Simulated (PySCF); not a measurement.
# CH₇N₃Si₂: core binding energies at several levels of theory, part 4 of 4

PySCF 2.14.0. Atoms count from 0. The steps go on from the part before.

### 9 Core-electron binding energies: SCAN, X2C

What the job is given:

```
{"job": {"kind": "xps", "basis": "def2-TZVP"}, "charge": 0, "multiplicity": 1}
N     -1.843496     1.437240     2.135508
C     -1.537690     0.625586     1.363068
Si    -0.881573    -0.617480     0.105108
N     -1.547857    -0.433226    -1.470222
Si     1.415039    -0.144616     0.133370
N      1.743049     0.375014     1.747575
H     -1.285106    -1.940499     0.655752
H     -1.235206     0.332578    -2.056593
H     -2.519163    -0.661464    -1.652198
H      1.670755     0.838450    -0.979499
H      2.230548    -1.358650    -0.172179
H      1.101554     1.015533     2.204985
H      2.694622     0.514974     2.067069
```

With the program's defaults for keys left out, this is: delta-SCF UKS SCAN, def2-TZVP on the ionised atom, pcseg-1 elsewhere, spin-free X2C.

The program printed:

```text
ground state, core basis on atom 0 (N), 144 functions
  cycle   1  E = -786.56277898  |g| = 6.81e-01
  cycle   2  E = -786.28356199  |g| = 1.26e+00
  cycle   3  E = -786.63550848  |g| = 3.68e-01
  cycle   4  E = -786.66531786  |g| = 8.75e-02
  cycle   5  E = -786.66712639  |g| = 2.13e-02
  cycle   6  E = -786.66724064  |g| = 4.81e-03
  cycle   7  E = -786.66724679  |g| = 2.10e-03
  cycle   8  E = -786.66724696  |g| = 1.11e-03
  cycle   9  E = -786.66724691  |g| = 2.22e-04
  E(ground) = -786.74098495 Eh
hole in N 1s of atom 0
  cycle   1  E = -771.08029001  |g| = 1.79e+00
  cycle   2  E = -766.90322697  |g| = 2.60e+00
  cycle   3  E = -770.87802573  |g| = 1.23e+00
  cycle   4  E = -771.54487364  |g| = 7.09e-01
  cycle   5  E = -771.70963376  |g| = 3.81e-01
  cycle   6  E = -771.75090626  |g| = 1.54e-01
  cycle   7  E = -771.77116646  |g| = 3.37e-02
  cycle   8  E = -771.77183292  |g| = 2.19e-02
  cycle   9  E = -771.77216279  |g| = 9.85e-03
  cycle  10  E = -771.77225238  |g| = 6.66e-03
  cycle  11  E = -771.77232210  |g| = 2.82e-03
  cycle  12  E = -771.77233293  |g| = 9.80e-04
  cycle  13  E = -771.77233473  |g| = 3.47e-04
  E(ion) = -771.84581463 Eh   <S^2> = 0.8150   hole on atom = 1.000   binding energy = 405.318 eV
ground state, core basis on atom 1 (C), 144 functions
  cycle   1  E = -786.65772230  |g| = 2.92e-02
  cycle   2  E = -786.65627514  |g| = 8.46e-02
  cycle   3  E = -786.65789231  |g| = 7.58e-03
  cycle   4  E = -786.65790973  |g| = 1.18e-03
  cycle   5  E = -786.65790962  |g| = 4.59e-04
  E(ground) = -786.73490096 Eh
hole in C 1s of atom 1
  cycle   1  E = -775.39829793  |g| = 1.46e+00
  cycle   2  E = -770.42862893  |g| = 2.55e+00
  cycle   3  E = -774.31292228  |g| = 1.64e+00
  cycle   4  E = -775.73065117  |g| = 6.32e-01
  cycle   5  E = -775.79293449  |g| = 5.43e-01
  cycle   6  E = -775.92914425  |g| = 1.03e-01
  cycle   7  E = -775.93708700  |g| = 3.33e-02
  cycle   8  E = -775.93794739  |g| = 1.10e-02
  cycle   9  E = -775.93807481  |g| = 5.61e-03
  cycle  10  E = -775.93812241  |g| = 4.31e-03
  cycle  11  E = -775.93815837  |g| = 3.02e-03
  cycle  12  E = -775.93817964  |g| = 9.98e-04
  cycle  13  E = -775.93818166  |g| = 3.61e-04
  E(ion) = -776.01270402 Eh   <S^2> = 0.8094   hole on atom = 1.000   binding energy = 291.766 eV
ground state, core basis on atom 2 (Si), 146 functions
  cycle   1  E = -786.68446460  |g| = 5.78e-02
  cycle   2  E = -786.68114608  |g| = 1.29e-01
  cycle   3  E = -786.68476120  |g| = 3.45e-02
  cycle   4  E = -786.68501570  |g| = 2.93e-03
  cycle   5  E = -786.68501783  |g| = 1.14e-03
  cycle   6  E = -786.68501675  |g| = 4.87e-04
  E(ground) = -786.71857300 Eh
hole in Si 1s of atom 2
  cycle   1  E = -717.70632190  |g| = 2.95e+00
  cycle   2  E = -715.68330071  |g| = 2.39e+00
  cycle   3  E = -714.07851309  |g| = 2.29e+00
  cycle   4  E = -718.38664105  |g| = 7.04e-01
  cycle   5  E = -718.56816865  |g| = 4.06e-01
  cycle   6  E = -718.63995744  |g| = 1.32e-01
  cycle   7  E = -718.64671234  |g| = 7.13e-02
  cycle   8  E = -718.64873614  |g| = 2.53e-02
  cycle   9  E = -718.64906429  |g| = 5.16e-03
  cycle  10  E = -718.64907857  |g| = 9.07e-04
  cycle  11  E = -718.64907790  |g| = 3.15e-04
  E(ion) = -718.69083978 Eh   <S^2> = 0.7518   hole on atom = 1.000   binding energy = 1851.129 eV
hole in Si 2p of atom 2
  cycle   1  E = -782.38406854  |g| = 1.19e+00
  cycle   2  E = -780.82766145  |g| = 1.78e+00
  cycle   3  E = -782.28660144  |g| = 9.11e-01
  cycle   4  E = -782.64905926  |g| = 3.46e-01
  cycle   5  E = -782.66830203  |g| = 3.01e-01
  cycle   6  E = -782.70799653  |g| = 6.58e-02
  cycle   7  E = -782.71031372  |g| = 1.40e-02
  cycle   8  E = -782.71040277  |g| = 7.39e-03
  cycle   9  E = -782.71042718  |g| = 1.85e-03
  cycle  10  E = -782.71042944  |g| = 5.48e-04
  cycle  11  E = -782.71042962  |g| = 1.83e-04
  E(ion) = -782.75610408 Eh   <S^2> = 0.7522   hole on atom = 1.003   binding energy = 107.824 eV
  2p3/2 = 107.646 eV   2p1/2 = 108.258 eV
ground state, core basis on atom 3 (N), 144 functions
  cycle   1  E = -786.66773293  |g| = 2.11e-02
  cycle   2  E = -786.66770905  |g| = 2.11e-02
  cycle   3  E = -786.66779866  |g| = 1.04e-02
  cycle   4  E = -786.66781254  |g| = 6.18e-03
  cycle   5  E = -786.66781910  |g| = 1.61e-03
  cycle   6  E = -786.66782273  |g| = 1.81e-04
  E(ground) = -786.74092312 Eh
hole in N 1s of atom 3
  cycle   1  E = -771.07686390  |g| = 1.80e+00
  cycle   2  E = -768.54966888  |g| = 2.28e+00
  cycle   3  E = -771.17758044  |g| = 1.06e+00
  cycle   4  E = -771.67332741  |g| = 4.26e-01
  cycle   5  E = -771.63828441  |g| = 5.04e-01
  cycle   6  E = -771.75145900  |g| = 1.27e-01
  cycle   7  E = -771.75864622  |g| = 2.17e-02
  cycle   8  E = -771.75889310  |g| = 5.23e-03
  cycle   9  E = -771.75891118  |g| = 1.55e-03
  cycle  10  E = -771.75891354  |g| = 5.46e-04
  cycle  11  E = -771.75891466  |g| = 2.47e-04
  E(ion) = -771.83100330 Eh   <S^2> = 0.7636   hole on atom = 1.000   binding energy = 405.720 eV
ground state, core basis on atom 4 (Si), 146 functions
  cycle   1  E = -786.68318670  |g| = 4.65e-02
  cycle   2  E = -786.68320611  |g| = 3.48e-02
  cycle   3  E = -786.68329184  |g| = 2.21e-02
  cycle   4  E = -786.68340189  |g| = 5.28e-03
  cycle   5  E = -786.68340809  |g| = 1.14e-03
  cycle   6  E = -786.68340777  |g| = 5.79e-04
  cycle   7  E = -786.68340841  |g| = 6.50e-05
  E(ground) = -786.71689416 Eh
hole in Si 1s of atom 4
  cycle   1  E = -717.72482545  |g| = 2.95e+00
  cycle   2  E = -716.22748923  |g| = 2.15e+00
  cycle   3  E = -715.24949107  |g| = 1.88e+00
  cycle   4  E = -718.42881219  |g| = 6.74e-01
  cycle   5  E = -718.61275096  |g| = 3.34e-01
  cycle   6  E = -718.65167542  |g| = 1.77e-01
  cycle   7  E = -718.66435648  |g| = 7.48e-02
  cycle   8  E = -718.66692007  |g| = 1.42e-02
  cycle   9  E = -718.66703278  |g| = 3.48e-03
  cycle  10  E = -718.66703876  |g| = 9.91e-04
  cycle  11  E = -718.66704035  |g| = 3.98e-04
  E(ion) = -718.70862706 Eh   <S^2> = 0.7521   hole on atom = 1.000   binding energy = 1850.599 eV
hole in Si 2p of atom 4
  cycle   1  E = -782.40111878  |g| = 1.18e+00
  cycle   2  E = -781.70273617  |g| = 1.37e+00
  cycle   3  E = -782.54077112  |g| = 5.85e-01
  cycle   4  E = -782.68779499  |g| = 2.76e-01
  cycle   5  E = -782.69449339  |g| = 2.49e-01
  cycle   6  E = -782.72270843  |g| = 5.56e-02
  cycle   7  E = -782.72432288  |g| = 9.85e-03
  cycle   8  E = -782.72437604  |g| = 4.16e-03
  cycle   9  E = -782.72438259  |g| = 1.77e-03
  cycle  10  E = -782.72438428  |g| = 4.86e-04
  E(ion) = -782.77077393 Eh   <S^2> = 0.7517   hole on atom = 1.003   binding energy = 107.379 eV
  2p3/2 = 107.192 eV   2p1/2 = 107.804 eV
ground state, core basis on atom 5 (N), 144 functions
  cycle   1  E = -786.66768661  |g| = 2.15e-02
  cycle   2  E = -786.66765719  |g| = 2.24e-02
  cycle   3  E = -786.66776253  |g| = 1.15e-02
  cycle   4  E = -786.66778164  |g| = 6.30e-03
  cycle   5  E = -786.66779053  |g| = 1.53e-03
  cycle   6  E = -786.66779175  |g| = 2.12e-04
  E(ground) = -786.74084035 Eh
hole in N 1s of atom 5
  cycle   1  E = -771.09219101  |g| = 1.80e+00
  cycle   2  E = -768.46142730  |g| = 2.30e+00
  cycle   3  E = -771.24271612  |g| = 1.01e+00
  cycle   4  E = -771.72077991  |g| = 3.32e-01
  cycle   5  E = -771.74599839  |g| = 2.37e-01
  cycle   6  E = -771.75723044  |g| = 1.82e-01
  cycle   7  E = -771.77263526  |g| = 2.03e-02
  cycle   8  E = -771.77286465  |g| = 4.62e-03
  cycle   9  E = -771.77288097  |g| = 1.42e-03
  cycle  10  E = -771.77288235  |g| = 6.43e-04
  cycle  11  E = -771.77288363  |g| = 2.26e-04
  E(ion) = -771.84424339 Eh   <S^2> = 0.7636   hole on atom = 1.000   binding energy = 405.357 eV
```

Run time: 59 s. Hardware: 1 thread of Arm Neoverse V1, shared host; peak memory 0.52 GiB.

The holes in one table. −ε is the ground-state orbital energy:

```
       hole  stands for                    environment  ΔSCF (eV; 2p as the shell's mean)  −ε (eV)   ⟨S²⟩
  N1s on N0          N0               nitrile nitrogen                             405.32    385.9  0.815
  C1s on C1          C1                 nitrile carbon                             291.77    274.0  0.809
Si1s on Si2         Si2  silicon bonded to C, N, Si, H                            1851.13   1795.2  0.752
Si2p on Si2         Si2  silicon bonded to C, N, Si, H                             107.85     97.1  0.752
  N1s on N3          N3     nitrogen bonded to Si, 2 H                             405.72    386.1  0.764
Si1s on Si4         Si4   silicon bonded to N, Si, 2 H                            1850.60   1794.7  0.752
Si2p on Si4         Si4   silicon bonded to N, Si, 2 H                             107.40     96.6  0.752
  N1s on N5          N5     nitrogen bonded to Si, 2 H                             405.36    385.7  0.764
```

With the spin-orbit splitting: Si2 2p3/2 107.65, 2p1/2 108.26 eV; Si4 2p3/2 107.19, 2p1/2 107.80 eV. The table gives each 2p level as the mean over the whole 2p shell (two parts 2p3/2, one part 2p1/2), which differs a little from the single hole in the log.

### 10 Core holes by ΔSCF: SCAN, non-relativistic

Same as in step 9 but for these lines:

```diff
@@ -1,2 +1,2 @@
-{"job": {"kind": "xps", "basis": "def2-TZVP"}, "charge": 0, "multiplicity": 1}
+{"job": {"kind": "xps", "x2c": false}, "charge": 0, "multiplicity": 1}
 N     -1.843496     1.437240     2.135508
```

Method: delta-SCF UKS SCAN, pcX-2 on the ionised atom, pcseg-1 elsewhere, non-relativistic.

The program printed:

```text
ground state, core basis on atom 0 (N), 158 functions
  cycle   1  E = -785.36397562  |g| = 6.81e-01
  cycle   2  E = -785.08782596  |g| = 1.26e+00
  cycle   3  E = -785.43624131  |g| = 3.69e-01
  cycle   4  E = -785.46553240  |g| = 9.30e-02
  cycle   5  E = -785.46754056  |g| = 2.27e-02
  cycle   6  E = -785.46766316  |g| = 5.14e-03
  cycle   7  E = -785.46766802  |g| = 2.36e-03
  cycle   8  E = -785.46766982  |g| = 1.17e-03
  cycle   9  E = -785.46766932  |g| = 2.47e-04
  E(ground) = -785.54119224 Eh
hole in N 1s of atom 0
  cycle   1  E = -769.88683594  |g| = 1.84e+00
  cycle   2  E = -765.66552311  |g| = 2.80e+00
  cycle   3  E = -769.77387799  |g| = 1.19e+00
  cycle   4  E = -770.37886401  |g| = 7.27e-01
  cycle   5  E = -770.53807620  |g| = 3.87e-01
  cycle   6  E = -770.59123082  |g| = 1.08e-01
  cycle   7  E = -770.60016122  |g| = 3.08e-02
  cycle   8  E = -770.60080918  |g| = 1.62e-02
  cycle   9  E = -770.60105872  |g| = 6.64e-03
  cycle  10  E = -770.60113045  |g| = 5.16e-03
  cycle  11  E = -770.60115581  |g| = 3.73e-03
  cycle  12  E = -770.60116747  |g| = 9.94e-04
  cycle  13  E = -770.60116702  |g| = 3.12e-04
  E(ion) = -770.67451782 Eh   <S^2> = 0.8181   hole on atom = 1.000   binding energy = 404.543 eV
ground state, core basis on atom 1 (C), 158 functions
  cycle   1  E = -785.45818834  |g| = 4.31e-02
  cycle   2  E = -785.45747009  |g| = 6.04e-02
  cycle   3  E = -785.45794891  |g| = 3.83e-02
  cycle   4  E = -785.45829151  |g| = 4.59e-03
  cycle   5  E = -785.45829485  |g| = 4.85e-04
  E(ground) = -785.53513034 Eh
hole in C 1s of atom 1
  cycle   1  E = -774.20124979  |g| = 1.50e+00
  cycle   2  E = -769.14496083  |g| = 2.73e+00
  cycle   3  E = -773.64199646  |g| = 1.36e+00
  cycle   4  E = -774.51748917  |g| = 7.27e-01
  cycle   5  E = -774.67941709  |g| = 4.17e-01
  cycle   6  E = -774.71269471  |g| = 2.28e-01
  cycle   7  E = -774.75664155  |g| = 4.65e-02
  cycle   8  E = -774.75748230  |g| = 3.20e-02
  cycle   9  E = -774.75804867  |g| = 9.64e-03
  cycle  10  E = -774.75815474  |g| = 5.00e-03
  cycle  11  E = -774.75821580  |g| = 3.17e-03
  cycle  12  E = -774.75825040  |g| = 1.95e-03
  cycle  13  E = -774.75825856  |g| = 5.66e-04
  cycle  14  E = -774.75825863  |g| = 2.56e-04
  E(ion) = -774.83294807 Eh   <S^2> = 0.8196   hole on atom = 1.000   binding energy = 291.221 eV
ground state, core basis on atom 2 (Si), 169 functions
  cycle   1  E = -785.49512773  |g| = 3.92e-02
  cycle   2  E = -785.49336690  |g| = 9.25e-02
  cycle   3  E = -785.49531620  |g| = 1.78e-02
  cycle   4  E = -785.49538465  |g| = 4.02e-03
  cycle   5  E = -785.49538711  |g| = 9.65e-04
  cycle   6  E = -785.49538877  |g| = 3.30e-04
  E(ground) = -785.52971740 Eh
hole in Si 1s of atom 2
  cycle   1  E = -716.70404450  |g| = 4.32e+00
  cycle   2  E = -714.70020943  |g| = 2.72e+00
  cycle   3  E = -712.15950301  |g| = 2.60e+00
  cycle   4  E = -717.44742189  |g| = 7.88e-01
  cycle   5  E = -717.61404340  |g| = 5.50e-01
  cycle   6  E = -717.74136691  |g| = 2.02e-01
  cycle   7  E = -717.75753809  |g| = 9.01e-02
  cycle   8  E = -717.76086150  |g| = 3.11e-02
  cycle   9  E = -717.76133991  |g| = 7.22e-03
  cycle  10  E = -717.76136671  |g| = 1.16e-03
  cycle  11  E = -717.76136778  |g| = 3.62e-04
  E(ion) = -717.80276470 Eh   <S^2> = 0.7522   hole on atom = 1.000   binding energy = 1842.944 eV
hole in Si 2p of atom 2
  cycle   1  E = -781.19795976  |g| = 1.24e+00
  cycle   2  E = -779.84385548  |g| = 1.79e+00
  cycle   3  E = -781.12803602  |g| = 8.92e-01
  cycle   4  E = -781.46537435  |g| = 3.59e-01
  cycle   5  E = -781.49086178  |g| = 2.87e-01
  cycle   6  E = -781.52704496  |g| = 6.26e-02
  cycle   7  E = -781.52912488  |g| = 1.39e-02
  cycle   8  E = -781.52920210  |g| = 8.29e-03
  cycle   9  E = -781.52923265  |g| = 2.11e-03
  cycle  10  E = -781.52923569  |g| = 5.82e-04
  cycle  11  E = -781.52923506  |g| = 2.15e-04
  E(ion) = -781.57454642 Eh   <S^2> = 0.7525   hole on atom = 1.003   binding energy = 107.626 eV
  2p3/2 = 107.445 eV   2p1/2 = 108.063 eV
ground state, core basis on atom 3 (N), 158 functions
  cycle   1  E = -785.46847622  |g| = 4.94e-02
  cycle   2  E = -785.46839777  |g| = 2.97e-02
  cycle   3  E = -785.46846788  |g| = 2.44e-02
  cycle   4  E = -785.46859158  |g| = 3.71e-03
  cycle   5  E = -785.46859762  |g| = 1.03e-03
  cycle   6  E = -785.46859764  |g| = 5.71e-04
  cycle   7  E = -785.46859538  |g| = 1.02e-04
  E(ground) = -785.54150905 Eh
hole in N 1s of atom 3
  cycle   1  E = -769.88409249  |g| = 1.85e+00
  cycle   2  E = -767.30276430  |g| = 2.48e+00
  cycle   3  E = -770.07614279  |g| = 9.93e-01
  cycle   4  E = -770.49475236  |g| = 4.49e-01
  cycle   5  E = -770.47814957  |g| = 4.80e-01
  cycle   6  E = -770.58102065  |g| = 1.17e-01
  cycle   7  E = -770.58714654  |g| = 2.03e-02
  cycle   8  E = -770.58736472  |g| = 4.94e-03
  cycle   9  E = -770.58738167  |g| = 1.46e-03
  cycle  10  E = -770.58738188  |g| = 5.01e-04
  cycle  11  E = -770.58738319  |g| = 2.47e-04
  E(ion) = -770.65933479 Eh   <S^2> = 0.7646   hole on atom = 1.000   binding energy = 404.965 eV
ground state, core basis on atom 4 (Si), 169 functions
  cycle   1  E = -785.49392456  |g| = 2.68e-02
  cycle   2  E = -785.49393676  |g| = 1.64e-02
  cycle   3  E = -785.49394004  |g| = 1.56e-02
  cycle   4  E = -785.49398173  |g| = 7.94e-03
  cycle   5  E = -785.49399573  |g| = 1.64e-03
  cycle   6  E = -785.49399823  |g| = 2.97e-04
  E(ground) = -785.52827901 Eh
hole in Si 1s of atom 4
  cycle   1  E = -716.72287851  |g| = 4.32e+00
  cycle   2  E = -715.23960769  |g| = 2.52e+00
  cycle   3  E = -713.67691683  |g| = 2.13e+00
  cycle   4  E = -717.50661744  |g| = 7.47e-01
  cycle   5  E = -717.67558647  |g| = 4.61e-01
  cycle   6  E = -717.75196384  |g| = 2.41e-01
  cycle   7  E = -717.77542179  |g| = 9.52e-02
  cycle   8  E = -717.77961772  |g| = 1.80e-02
  cycle   9  E = -717.77978183  |g| = 5.29e-03
  cycle  10  E = -717.77979408  |g| = 2.01e-03
  cycle  11  E = -717.77979686  |g| = 6.48e-04
  cycle  12  E = -717.77979816  |g| = 1.61e-04
  E(ion) = -717.82106094 Eh   <S^2> = 0.7525   hole on atom = 1.000   binding energy = 1842.407 eV
hole in Si 2p of atom 4
  cycle   1  E = -781.21519820  |g| = 1.23e+00
  cycle   2  E = -780.66516958  |g| = 1.36e+00
  cycle   3  E = -781.39262369  |g| = 5.34e-01
  cycle   4  E = -781.50391139  |g| = 2.90e-01
  cycle   5  E = -781.51925780  |g| = 2.25e-01
  cycle   6  E = -781.54222764  |g| = 5.22e-02
  cycle   7  E = -781.54361947  |g| = 9.38e-03
  cycle   8  E = -781.54366457  |g| = 4.11e-03
  cycle   9  E = -781.54367341  |g| = 1.85e-03
  cycle  10  E = -781.54367488  |g| = 5.04e-04
  cycle  11  E = -781.54367336  |g| = 1.40e-04
  E(ion) = -781.58989310 Eh   <S^2> = 0.7519   hole on atom = 1.002   binding energy = 107.169 eV
  2p3/2 = 106.980 eV   2p1/2 = 107.597 eV
ground state, core basis on atom 5 (N), 158 functions
  cycle   1  E = -785.46845369  |g| = 4.93e-02
  cycle   2  E = -785.46838728  |g| = 2.84e-02
  cycle   3  E = -785.46843418  |g| = 2.57e-02
  cycle   4  E = -785.46855340  |g| = 1.12e-02
  cycle   5  E = -785.46857880  |g| = 3.02e-03
  cycle   6  E = -785.46858253  |g| = 2.82e-04
  E(ground) = -785.54140261 Eh
hole in N 1s of atom 5
  cycle   1  E = -769.89933760  |g| = 1.85e+00
  cycle   2  E = -767.20845829  |g| = 2.50e+00
  cycle   3  E = -770.13524663  |g| = 9.45e-01
  cycle   4  E = -770.54339731  |g| = 3.56e-01
  cycle   5  E = -770.57799920  |g| = 2.20e-01
  cycle   6  E = -770.58718545  |g| = 1.72e-01
  cycle   7  E = -770.60098382  |g| = 2.00e-02
  cycle   8  E = -770.60120563  |g| = 4.74e-03
  cycle   9  E = -770.60122133  |g| = 1.46e-03
  cycle  10  E = -770.60122263  |g| = 6.67e-04
  cycle  11  E = -770.60122166  |g| = 2.38e-04
  E(ion) = -770.67256495 Eh   <S^2> = 0.7647   hole on atom = 1.000   binding energy = 404.602 eV
```

It took 64 s on 1 thread of Arm Neoverse V1, shared host; peak memory 0.66 GiB.

Binding energies by hole, beside the orbital energy of the ground state; the difference holds orbital relaxation and, for a density functional, its self-interaction error:

```
       hole  stands for                    environment  ΔSCF (eV; 2p as the shell's mean)  −ε (eV)   ⟨S²⟩
  N1s on N0          N0               nitrile nitrogen                             404.54    385.8  0.818
  C1s on C1          C1                 nitrile carbon                             291.22    274.0  0.820
Si1s on Si2         Si2  silicon bonded to C, N, Si, H                            1842.94   1790.1  0.752
Si2p on Si2         Si2  silicon bonded to C, N, Si, H                             107.65     97.1  0.753
  N1s on N3          N3     nitrogen bonded to Si, 2 H                             404.96    386.0  0.765
Si1s on Si4         Si4   silicon bonded to N, Si, 2 H                            1842.41   1789.5  0.752
Si2p on Si4         Si4   silicon bonded to N, Si, 2 H                             107.19     96.5  0.752
  N1s on N5          N5     nitrogen bonded to Si, 2 H                             404.60    385.6  0.765
```

With the spin-orbit splitting: Si2 2p3/2 107.44, 2p1/2 108.06 eV; Si4 2p3/2 106.98, 2p1/2 107.60 eV. The table gives each 2p level as the mean over the whole 2p shell (two parts 2p3/2, one part 2p1/2), which differs a little from the single hole in the log.

### 11 Summary of results

This closing draws on all 4 parts.

| quantity | value |
| --- | --- |
| point group | C1 |
| rotational constants (main isotopes) | 2.48, 1.85, 1.15 GHz |
| N1s binding energies, SCAN/pcX-2 | N3 405.17, N5 404.81, N0 404.75 eV |
| Si1s binding energies, SCAN/pcX-2 | Si2 1847.29, Si4 1846.76 eV |
| Si2p binding energies, SCAN/pcX-2 | Si2 107.60, Si4 107.14 eV |
| C1s binding energies, SCAN/pcX-2 | C1 291.32 eV |
| N1s binding energies, B3LYP/pcX-2 | N3 405.08, N0 404.84, N5 404.71 eV |
| Si1s binding energies, B3LYP/pcX-2 | Si2 1845.94, Si4 1845.40 eV |
| Si2p binding energies, B3LYP/pcX-2 | Si2 107.60, Si4 107.09 eV |
| C1s binding energies, B3LYP/pcX-2 | C1 291.48 eV |
| N1s binding energies, PBE0/pcX-2 | N3 404.61, N0 404.35, N5 404.24 eV |
| Si1s binding energies, PBE0/pcX-2 | Si2 1845.14, Si4 1844.58 eV |
| Si2p binding energies, PBE0/pcX-2 | Si2 107.31, Si4 106.79 eV |
| C1s binding energies, PBE0/pcX-2 | C1 290.95 eV |
| N1s binding energies, PBE/pcX-2 | N3 404.25, N5 403.90, N0 403.81 eV |
| Si1s binding energies, PBE/pcX-2 | Si2 1843.89, Si4 1843.39 eV |
| Si2p binding energies, PBE/pcX-2 | Si2 106.88, Si4 106.41 eV |
| C1s binding energies, PBE/pcX-2 | C1 290.36 eV |
| Si1s binding energies, HF/pcX-2 | Si2 1848.38, Si4 1847.71 eV |
| Si2p binding energies, HF/pcX-2 | Si2 107.26, Si4 106.65 eV |
| N1s binding energies, HF/pcX-2 (standing for 2 of 3 atoms) | N3 404.84, N5 404.41 eV |
| N1s binding energies, SCAN/pcX-1 | N3 405.20, N5 404.83, N0 404.79 eV |
| Si1s binding energies, SCAN/pcX-1 | Si2 1847.40, Si4 1846.84 eV |
| Si2p binding energies, SCAN/pcX-1 | Si2 107.81, Si4 107.34 eV |
| C1s binding energies, SCAN/pcX-1 | C1 291.34 eV |
| N1s binding energies, SCAN/def2-TZVP | N3 405.72, N5 405.36, N0 405.32 eV |
| Si1s binding energies, SCAN/def2-TZVP | Si2 1851.13, Si4 1850.60 eV |
| Si2p binding energies, SCAN/def2-TZVP | Si2 107.85, Si4 107.40 eV |
| C1s binding energies, SCAN/def2-TZVP | C1 291.77 eV |
| N1s binding energies, SCAN/pcX-2, non-relativistic | N3 404.96, N5 404.60, N0 404.54 eV |
| Si1s binding energies, SCAN/pcX-2, non-relativistic | Si2 1842.94, Si4 1842.41 eV |
| Si2p binding energies, SCAN/pcX-2, non-relativistic | Si2 107.65, Si4 107.19 eV |
| C1s binding energies, SCAN/pcX-2, non-relativistic | C1 291.22 eV |

**Reading.** Single values in the summary come from the first sound run of each kind (SCAN/pcX-2), which need not be the best level. The start of the PBE0/def2-SVP relaxation was shaken at random by about 0.01 Å, so part of the energy gained, and of the first lengths quoted, undoes that. At SCAN/pcX-2: The Si2p levels kept as sound span 0.46 eV, from Si4 (silicon bonded to N, Si, 2 H) up to Si2 (silicon bonded to C, N, Si, H). At B3LYP/pcX-2: Si2 (silicon bonded to C, N, Si, H) binds its Si1s electron 0.54 eV more tightly than Si4 (silicon bonded to N, Si, 2 H). At B3LYP/pcX-2: Si2 (silicon bonded to C, N, Si, H) binds its Si2p electron 0.50 eV more tightly than Si4 (silicon bonded to N, Si, 2 H). At PBE0/pcX-2: N3 (nitrogen bonded to Si, 2 H) binds its N1s electron 0.37 eV more tightly than N5 (nitrogen bonded to Si, 2 H). At PBE0/pcX-2: Si2 (silicon bonded to C, N, Si, H) binds its Si1s electron 0.56 eV more tightly than Si4 (silicon bonded to N, Si, 2 H). At PBE/pcX-2: Si2 (silicon bonded to C, N, Si, H) binds its Si2p electron 0.46 eV more tightly than Si4 (silicon bonded to N, Si, 2 H). At SCAN/pcX-1: The N1s levels kept as sound span 0.40 eV, from N0 (nitrile nitrogen) up to N3 (nitrogen bonded to Si, 2 H). At SCAN/pcX-2, non-relativistic: N3 (nitrogen bonded to Si, 2 H) binds its N1s electron 0.42 eV more tightly than N0 (nitrile nitrogen).
